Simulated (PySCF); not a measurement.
# One shape, several levels: doublet CH2FI+

Wanted: a comparison of 6 runs (U-revPBE/def2-SVP, UB3LYP/def2-SVP, UBLYP/def2-SVP, UM06-L/def2-SVP, UPBE0/def2-SVP, UTPSS/def2-SVP) of doublet CH2FI+. Input form: a Python script.

Program for the calculation: PySCF 2.14.0.

2 further runs of the same task are left out: 2 set aside as unsound or not needed.

## 1. The system as given

CH2FI+: 5 atoms, total charge +1, spin state doublet. As SMILES of the parent species, `FCI`. The coordinates come from a PBE0-D4/def2-TZVP relaxation. That shape belongs to the parent species and isn't relaxed for this state.

Bond lengths: F1–C2 1.353 Å, C2–I3 2.142 Å, C2–H4 1.088 Å, C2–H5 1.088 Å. Angles: F1–C2–I3 111.0°, F1–C2–H4 109.9°, F1–C2–H5 109.9°, I3–C2–H4 106.6°, I3–C2–H5 106.6°, H4–C2–H5 112.7°.

## 2. The energy at U-revPBE/def2-SVP (core potential) (run 1)

The input, geometry.xyz:

```xyz
5
CH2FI
F      1.196300     0.710900    -0.175500
C      0.160600    -0.114100     0.103400
I     -1.632300     0.547900    -0.864200
H      0.368100    -1.112000    -0.277200
H     -0.042700    -0.106200     1.172200
```

The input, calc.py:

```python
from pyscf import gto, dft

molecule = gto.M(
    atom='geometry.xyz',
    verbose=3,
    charge=1,
    spin=1,
    max_memory=1860,
    basis='def2-svp',
    ecp={'I': 'def2-svp'},
)

ks = dft.UKS(molecule, xc='revpbe')
ks.grids.level = 5
ks.conv_tol = 1e-10
ks.kernel()
if not ks.converged:
    ks = ks.newton().run(ks.mo_coeff, ks.mo_occ)

etot = ks.e_tot
print(f'total energy: {etot:.8f} hartree')
```

On the command line:

```sh
$ OMP_NUM_THREADS=1 python calc.py
```

The program printed:

```text
WARN: HOMO -0.712181904131434 >= LUMO -0.712181904131445

converged SCF energy = -436.363880297735  <S^2> = 0.75178399  2S+1 = 2.0017832
total energy: -436.36388030 hartree
```

Run time: 19 s. Hardware: 1 thread of Arm Neoverse V1, shared host; peak memory 0.34 GiB.

## 3. A single-point energy at UB3LYP/def2-SVP (core potential) (run 2)

The input, input.py:

```python
from pyscf import gto, dft

mol = gto.Mole()
mol.atom = [
    ('F', (1.196300, 0.710900, -0.175500)),
    ('C', (0.160600, -0.114100, 0.103400)),
    ('I', (-1.632300, 0.547900, -0.864200)),
    ('H', (0.368100, -1.112000, -0.277200)),
    ('H', (-0.042700, -0.106200, 1.172200)),
]
mol.max_memory = 1860
mol.charge = 1
mol.basis = 'def2-svp'
mol.verbose = 3
mol.ecp = {'I': 'def2-svp'}
mol.spin = 1
mol.build()

mf = dft.UKS(mol)
mf.xc = 'b3lyp'
mf.grids.level = 5
mf.conv_tol = 1e-10
mf.kernel()
if not mf.converged:
    mf = mf.newton().run(mf.mo_coeff, mf.mo_occ)

etot = mf.e_tot
print('E = %.10f Eh' % etot)
```

On the command line:

```sh
$ OMP_NUM_THREADS=1 python input.py
```

The program printed:

```text
WARN: HOMO -0.744031623734578 >= LUMO -0.744031623734575

converged SCF energy = -436.451916350492  <S^2> = 0.75200256  2S+1 = 2.0020016
E = -436.4519163505 Eh
```

It took 20 s on 1 thread of Arm Neoverse V1, shared host; peak memory 0.34 GiB.

Runs 3 to 5 aren't shown in full; the table further down has their settings and results.

## 4. The energy at UTPSS/def2-SVP (core potential) (run 6)

The input, start.xyz:

```xyz
5

F      1.196300     0.710900    -0.175500
C      0.160600    -0.114100     0.103400
I     -1.632300     0.547900    -0.864200
H      0.368100    -1.112000    -0.277200
H     -0.042700    -0.106200     1.172200
```

The input, job.py:

```python
from pyscf import gto, dft

mol = gto.Mole()
mol.atom = 'start.xyz'
mol.ecp = {'I': 'def2-svp'}
mol.verbose = 3
mol.basis = 'def2-svp'
mol.spin = 1
mol.max_memory = 1860
mol.charge = 1
mol.build()

myscf = dft.UKS(mol, xc='tpss')
myscf.grids.level = 5
myscf.conv_tol = 1e-10
myscf.kernel()
if not myscf.converged:
    myscf = myscf.newton().run(myscf.mo_coeff, myscf.mo_occ)

etot = myscf.e_tot
print('E = %.10f Eh' % etot)
```

On the command line:

```sh
$ OMP_NUM_THREADS=1 python job.py
```

The program printed:

```text
converged SCF energy = -436.266930372104  <S^2> = 0.75206767  2S+1 = 2.0020666
E = -436.2669303721 Eh
```

Wall time 44 s (1 thread of Arm Neoverse V1, shared host); peak memory 0.4 GiB.

## 5. All runs side by side

| run | level | energy (Eh) | HOMO energy (eV) | LUMO energy (eV) | ⟨S²⟩ | wall time |
| --- | --- | --- | --- | --- | --- | --- |
| 1 | U-revPBE/def2-SVP (core potential) | -436.363880 | -13.47 | -13.19 | 0.752 | 19 s |
| 2 | UB3LYP/def2-SVP (core potential) | -436.451916 | -14.61 | -12.80 | 0.752 | 20 s |
| 3 | UBLYP/def2-SVP (core potential) | -436.282829 | -13.33 | -13.24 | 0.751 | 21 s |
| 4 | UM06-L/def2-SVP (core potential) | -436.511259 | -13.68 | -13.24 | 0.752 | 40 s |
| 5 | UPBE0/def2-SVP (core potential) | -436.227790 | -14.88 | -12.46 | 0.753 | 21 s |
| 6 | UTPSS/def2-SVP (core potential) | -436.266930 | -13.64 | -13.30 | 0.752 | 44 s |

## 6. Summary of results

| quantity | value |
| --- | --- |
| run 6: total energy | -436.26693 Eh |
| run 6: HOMO energy (highest over α and β) | -13.64 eV |
| run 6: LUMO energy (lowest over α and β) | -13.30 eV |
| run 6: ⟨S²⟩ | 0.752 |

Totals of different functionals can't be ranked against each other. All runs together took 2.7 min, the longest 44 s.
